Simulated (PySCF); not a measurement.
# C6H8Cl+: runs on many settings, part 2 of 2

PySCF 2.14.0. Atoms count from 0. The steps go on from the part before.

## Step 6: Indirect couplings: BLYP/6-31++G**

What the job is given:

```
{"job": {"kind": "j", "xc": "BLYP", "basis": "6-31++G**", "scf": {"level_shift": 0.1}}, "charge": 1, "multiplicity": 1}
C     -2.006772    -0.641450    -0.227719
C     -0.596771    -0.287916    -0.098384
C      0.474895    -1.032313    -0.561649
C      1.664650    -0.370421    -0.291239
Cl     3.187173    -0.912198    -0.673349
C      1.405873     0.913770     0.401459
C     -0.116149     0.956866     0.539885
H     -2.371330    -0.281687    -1.195649
H     -2.151312    -1.720231    -0.230010
H     -2.621487    -0.171530     0.536720
H      0.400128    -1.983391    -1.057981
H      1.922253     0.951146     1.363906
H      1.800624     1.752956    -0.177128
H     -0.560266     1.835700     0.064430
H     -0.435922     0.998689     1.584797
```

Level: BLYP/6-31++G** indirect spin-spin coupling, non-relativistic, gas phase.

Output:

```text
final grid: 121976 points
cycle   1  E = -693.1827892167  dE =  1.061e+00  |g| = 4.604e-01  |ddm| = 7.690e+00
cycle   2  E = -693.1280104228  dE =  5.478e-02  |g| = 6.878e-01  |ddm| = 4.224e+00
cycle   3  E = -693.2360753531  dE = -1.081e-01  |g| = 1.127e-01  |ddm| = 1.484e+00
cycle   4  E = -693.2391999007  dE = -3.125e-03  |g| = 3.433e-02  |ddm| = 4.692e-01
cycle   5  E = -693.2395106930  dE = -3.108e-04  |g| = 6.773e-03  |ddm| = 1.803e-01
cycle   6  E = -693.2395206003  dE = -9.907e-06  |g| = 4.087e-03  |ddm| = 4.762e-02
cycle   7  E = -693.2395240257  dE = -3.425e-06  |g| = 1.599e-03  |ddm| = 2.298e-02
cycle   8  E = -693.2395247120  dE = -6.862e-07  |g| = 4.293e-04  |ddm| = 4.811e-03
cycle   9  E = -693.2395247646  dE = -5.262e-08  |g| = 8.163e-05  |ddm| = 1.701e-03
cycle  10  E = -693.2395247664  dE = -1.855e-09  |g| = 3.498e-05  |ddm| = 4.553e-04
cycle  11  E = -693.2395247667  dE = -2.894e-10  |g| = 1.177e-05  |ddm| = 1.948e-04
level shift removed, Fock matrix diagonalised once more
converged SCF energy = -693.2395247667

Indirect spin-spin couplings (Hz)
  i      j    bonds     total        FC       PSO       DSO        SD
  0 C    1 C    1     52.207    55.039    -3.053     0.220         -
  0 C    2 C    2      2.759     3.078    -0.301    -0.018         -
  0 C    3 C    3      3.979     3.880     0.158    -0.059         -
  0 C    5 C    3      2.213     2.328    -0.047    -0.068         -
  0 C    6 C    2      1.592     1.923    -0.317    -0.014         -
  0 C    7 H    1    145.702   143.973     1.056     0.673         -
  0 C    8 H    1    152.346   150.832     0.864     0.650         -
  0 C    9 H    1    154.878   153.392     0.838     0.648         -
  0 C   10 H    3      1.861     1.940    -0.035    -0.044         -
  0 C   11 H    4     -0.884    -0.800     0.215    -0.298         -
  0 C   12 H    4     -0.782    -0.700     0.208    -0.290         -
  0 C   13 H    3      0.530     0.576    -0.002    -0.043         -
  0 C   14 H    3      0.748     0.797     0.012    -0.062         -
  1 C    2 C    1     72.253    78.302    -6.315     0.265         -
  1 C    3 C    2     10.356    10.976    -0.677     0.057         -
  1 C    5 C    2      0.726     1.182    -0.497     0.042         -
  1 C    6 C    1     49.424    52.242    -3.079     0.261         -
  1 C    7 H    2     -3.281    -3.310     0.070    -0.042         -
  1 C    8 H    2     -3.291    -2.675    -0.501    -0.115         -
  1 C    9 H    2     -3.833    -3.139    -0.576    -0.118         -
  1 C   10 H    2      3.666     4.941    -0.955    -0.320         -
  1 C   11 H    3      5.781     5.988     0.079    -0.285         -
  1 C   12 H    3      5.794     5.994     0.073    -0.273         -
  1 C   13 H    2     -2.220    -2.025    -0.167    -0.028         -
  1 C   14 H    2     -2.320    -2.164    -0.137    -0.019         -
  2 C    3 C    1     78.201    83.816    -5.917     0.302         -
  2 C    5 C    2      6.644     6.928    -0.303     0.019         -
  2 C    6 C    2      2.983     3.264    -0.295     0.015         -
  2 C    7 H    3      1.370     1.499    -0.006    -0.124         -
  2 C    8 H    3      3.670     3.847    -0.272     0.095         -
  2 C    9 H    3      6.512     6.698     0.221    -0.407         -
  2 C   10 H    1    187.428   186.540    -0.111     0.998         -
  2 C   11 H    3      1.820     2.025     0.134    -0.339         -
  2 C   12 H    3      1.708     1.910     0.128    -0.330         -
  2 C   13 H    3      2.000     2.229     0.122    -0.350         -
  2 C   14 H    3      1.744     1.964     0.115    -0.335         -
  3 C    5 C    1     55.303    57.851    -2.848     0.300         -
  3 C    6 C    2      4.203     4.284    -0.144     0.063         -
  3 C    7 H    4      2.985     3.084     0.090    -0.190         -
  3 C    8 H    4      0.581     0.586     0.187    -0.193         -
  3 C    9 H    4      1.255     1.339     0.177    -0.261         -
  3 C   10 H    2      1.835     2.748    -0.686    -0.228         -
  3 C   11 H    2     -3.518    -3.501    -0.089     0.072         -
  3 C   12 H    2     -3.492    -3.498    -0.071     0.077         -
  3 C   13 H    3      7.035     7.129     0.143    -0.238         -
  3 C   14 H    3      6.737     6.825     0.135    -0.222         -
  5 C    6 C    1     54.618    54.785    -0.409     0.242         -
  5 C    7 H    4     -1.294    -1.236     0.172    -0.230         -
  5 C    9 H    4     -0.310    -0.241     0.159    -0.228         -
  5 C   10 H    3      4.787     4.988     0.295    -0.496         -
  5 C   11 H    1    157.990   156.432     0.598     0.961         -
  5 C   12 H    1    157.689   156.118     0.609     0.963         -
  5 C   13 H    2     -0.603    -0.625     0.124    -0.102         -
  5 C   14 H    2     -0.876    -0.900     0.117    -0.093         -
  6 C    7 H    3      0.238     0.304     0.092    -0.159         -
  6 C    8 H    3      5.096     5.263     0.221    -0.388         -
  6 C    9 H    3      3.650     3.662    -0.107     0.096         -
  6 C   10 H    3      6.133     6.351     0.284    -0.502         -
  6 C   11 H    2     -1.138    -1.165     0.131    -0.104         -
  6 C   12 H    2     -1.271    -1.305     0.134    -0.099         -
  6 C   13 H    1    156.633   155.068     0.634     0.930         -
  6 C   14 H    1    157.189   155.623     0.634     0.932         -
  7 H    8 H    2    -23.116   -22.698     2.011    -2.430         -
  7 H    9 H    2    -21.610   -21.155     2.037    -2.493         -
  7 H   10 H    4     -1.026    -0.961     0.299    -0.364         -
  7 H   11 H    5      5.968     6.334     0.918    -1.284         -
  7 H   12 H    5      8.314     8.507     0.489    -0.682         -
  7 H   13 H    4      2.609     2.532    -0.191     0.268         -
  7 H   14 H    4      3.684     4.059     0.928    -1.303         -
  8 H    9 H    2     -8.678    -8.014     2.183    -2.846         -
  8 H   11 H    5      3.597     3.909     0.751    -1.063         -
  8 H   13 H    4      0.265     0.775     1.166    -1.676         -
  9 H   10 H    4     -0.670    -0.208     1.098    -1.560         -
  9 H   11 H    5      0.333     0.536     0.607    -0.810         -
  9 H   12 H    5      1.958     2.224     0.767    -1.033         -
  9 H   13 H    4      0.911     0.813    -0.161     0.260         -
  9 H   14 H    4      0.324     0.002    -0.712     1.034         -
 10 H   11 H    4     -0.963    -0.349     1.243    -1.857         -
 10 H   12 H    4     -1.035    -0.425     1.237    -1.847         -
 10 H   13 H    4     -0.945    -0.345     1.249    -1.850         -
 10 H   14 H    4     -1.035    -0.443     1.233    -1.826         -
 11 H   12 H    2    -26.554   -26.493     1.725    -1.786         -
 11 H   13 H    3     -2.881    -2.319     1.344    -1.906         -
 11 H   14 H    3      0.830     0.559    -0.238     0.509         -
 12 H   13 H    3      0.712     0.447    -0.225     0.490         -
 12 H   14 H    3     -3.174    -2.595     1.381    -1.960         -
 13 H   14 H    2    -26.874   -26.669     1.678    -1.883         -
```

Wall time 25 s (1 thread of Arm Neoverse V2, shared host); peak memory 0.6 GiB.

This basis has no tight s functions, so the Fermi-contact terms are rough.

This run: J(C2,H10) 187.4 Hz, J(C5,H11) 157.8 Hz, J(C6,H13) 156.9 Hz (means over like pairs).

## Step 7: Side by side: spin-spin couplings

Couplings (Hz), each a mean over the pairs like the one named, with basis size and wall time:

```csv
run,C2–H10,C5–H11,C6–H13,C0–H7,C2–C3,C1–C2,C3–C5,functions,time
HCTH407/6-31G*,168.2,148.5,147.6,140.6,74.6,69.0,51.2,118,15 s
BLYP/6-31++G**,187.4,157.8,156.9,151.0,78.2,72.3,55.3,178,25 s
```

## Step 8: Results

What follows sums up all 2 parts.

| quantity | value |
| --- | --- |
| largest coupling of the table (HCTH407/6-31G*) | 1J(C,H) C2–H10, 168.2 Hz |
| 13C shifts against TMS (HCTH407/pcSseg-0) | 243.5, 238.2, 154.5, 56.2, 54.1, 34.3 ppm |
| 1H shifts against TMS (HCTH407/pcSseg-0, means over atoms taken as alike) | 7.45, 4.02, 4.01, 3.77 ppm |
| shieldings of Cl (HCTH407/pcSseg-0) | Cl4 400.1 ppm |
| lowest singlet (BHandHLYP/cc-pVDZ) | 5.30 eV (234 nm), f = 0.401 |
| lowest triplet | 3.15 eV |
| range of J(C2,H10), mean over like pairs | 168.2 to 187.4 Hz |
| property runs in this session | 5, of which 0 failed and 1 gave unsound results |

In words: Single values in the summary come from the first sound run of each kind (HCTH407/6-31G*; HCTH407/pcSseg-0; BHandHLYP/cc-pVDZ), which need not be the best level. In the run at HCTH407/6-31G*, the largest coupling of the table is C2–H10, 168.2 Hz, of which the Fermi-contact term gives 167.4 Hz. Couplings across rotatable bonds belong to this one conformer; where others are populated, the observed values are averages. At HCTH407/pcSseg-0: Shielding is most anisotropic at Cl4 (span 704 ppm, paramagnetic term -742 ppm). The lowest singlet, at 5.30 eV, is HOMO→LUMO 0.53, HOMO−1→LUMO 0.43 and is bright. The lowest triplet lies 2.15 eV below the lowest singlet. The coupling C2–H10, as a mean over pairs of its kind, runs from 168.2 Hz (HCTH407/6-31G*) to 187.4 Hz (BLYP/6-31++G**). Couplings from bases without tight functions are rough.
